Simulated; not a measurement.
**CH₄AlBrCl₂ (built from SMILES Br.[CH3][Al]([Cl])[Cl]): search for a transition state**

Wanted: the transition state of a four-centre ligand exchange (form Al1–Br6, Cl2–H5 and break Al1–Cl2, H5–Br6). The guess is relaxed with those distances held, a saddle search follows, and vibrations and two downhill relaxations check it.

Program: an electronic-structure code, Gaussian basis. Level of theory: PBE0-D4, def2-SVP first, then def2-TZVP. These are calculated values, not measurements.

152 further runs of the same task are left out: 152 set aside as unsound or not needed. Runs told in other sessions of the task aren't counted.

## Step 1: The system as given

The guess: 9 atoms, charge 0, spin multiplicity 1.

Atoms are counted from 1 here; the program's logs count them from 0.

Bond lengths: Al1–Cl2 2.221 Å, Al1–C3 1.979 Å, Al1–Cl4 2.033 Å, Al1–Br6 2.512 Å, Cl2–H5 1.595 Å, C3–H7 1.094 Å, C3–H8 1.093 Å, C3–H9 1.095 Å, H5–Br6 1.718 Å. Angles: Cl2–Al1–C3 108.7°, Cl2–Al1–Cl4 110.1°, Cl2–Al1–Br6 86.2°, C3–Al1–Cl4 131.1°, C3–Al1–Br6 103.2°, Cl4–Al1–Br6 107.9°, Al1–Cl2–H5 63.1°, Al1–C3–H7 112.8°, Al1–C3–H8 113.0°, Al1–C3–H9 112.1°, H7–C3–H8 105.7°, H7–C3–H9 106.2°, H8–C3–H9 106.4°, Cl2–H5–Br6 156.0°, Al1–Br6–H5 54.7°.

Coordinates:

```
Al   -0.10990    0.43450    0.61450
Cl    2.01200    0.06250    1.15450
C    -0.31430    0.21510   -1.34190
Cl   -0.93530    1.77260    1.90390
H     0.97760   -1.11620    1.44320
Br   -0.56460   -1.87160    1.50080
H     0.12020    1.04310   -1.90900
H    -1.35870    0.15460   -1.65880
H     0.17300   -0.69460   -1.70720
```

Distances that are to change: Al1–Br6 2.51 Å, Cl2–H5 1.59 Å, Al1–Cl2 2.22 Å, H5–Br6 1.72 Å.

## Step 2: Constrained relaxation of the guess

hold/in.yaml reads:

```yaml
crystal:
  periodic: [false, false, false]
  atoms:
    - {symbol: Al, position_ang: [-0.109900, 0.434500, 0.614500]}
    - {symbol: Cl, position_ang: [2.012000, 0.062500, 1.154500]}
    - {symbol: C, position_ang: [-0.314300, 0.215100, -1.341900]}
    - {symbol: Cl, position_ang: [-0.935300, 1.772600, 1.903900]}
    - {symbol: H, position_ang: [0.977600, -1.116200, 1.443200]}
    - {symbol: Br, position_ang: [-0.564600, -1.871600, 1.500800]}
    - {symbol: H, position_ang: [0.120200, 1.043100, -1.909000]}
    - {symbol: H, position_ang: [-1.358700, 0.154600, -1.658800]}
    - {symbol: H, position_ang: [0.173000, -0.694600, -1.707200]}
basis:
  gaussian: {orbitals: def2-SVP}
hamiltonian: {xc: pbe0, dispersion: d4}
relax: {f_tol: 0.04, max_steps: 150, escape_saddle: false, constraints: [{distance: [0, 5]}, {distance: [1, 4]}, {distance: [0, 1]}, {distance: [4, 5]}]}
```

The run is started by

```
dft run in.yaml --threads 8 --pin off --events-out ev --progress --plain --max-ram 19148MiB
```

The runs that follow: Force constants to start from; Saddle search in the small basis; Saddle search in triple zeta; Checking the order of the point; Relaxing after a step of 0.30 Å one way along the mode; Relaxing after a step of 0.30 Å the other way along the mode.

**Question.** What will these runs give? Wanted: imaginary mode; barrier from the start side; barrier from the end side; energy of the step; pairs that change; zero-point energy at the saddle.

**Answer**, as computed:

| quantity | value |
| --- | --- |
| imaginary mode | 338i cm⁻¹ |
| barrier from the start side | 13.8 kJ/mol |
| barrier from the end side | 16.3 kJ/mol |
| energy of the step | -2.6 kJ/mol |
| pairs that change | Al1–Br6 tightened, Cl2–H5 formed, Al1–Cl2 loosened, H5–Br6 broken |
| zero-point energy at the saddle | 1.212 eV |

What this shows: The point has a single imaginary mode (338i cm⁻¹), as a transition state must. It joins the planned start and end. A bond meant to break is only loosened at the end: the products stay bound as an adduct. At PBE0-D4/def2-TZVP the electronic barrier is 13.8 kJ/mol, about 6 kT at 298 K, and the step runs 2.6 kJ/mol downhill. A step off the saddle overshot and began above it in energy, so the link to its end is likely but not proven.

Cost: 160 of the runs behind this (inputs of 2 to 9 atoms) took 0.1 s to 2.8 min of wall time each (median 1.8 s), on 8 threads of Arm Neoverse V1. Among them: PBE0-D4/def2-SVP (5 runs, 9 atoms), 1 to 46 s each; PBE0-D4/def2-TZVP relaxation (4 runs, 2 to 7 atoms), 0.45 to 13 s each; PBE0-D4/def2-TZVP (2 runs, 9 atoms), 41 s each; PBE0-D4/def2-TZVP vibrational analysis (7 runs, 2 to 9 atoms), 0.95 s to 2.2 min each. The times give a sense of scale, and aren't a controlled comparison. The hosts were shared with other jobs. The program was a development build.
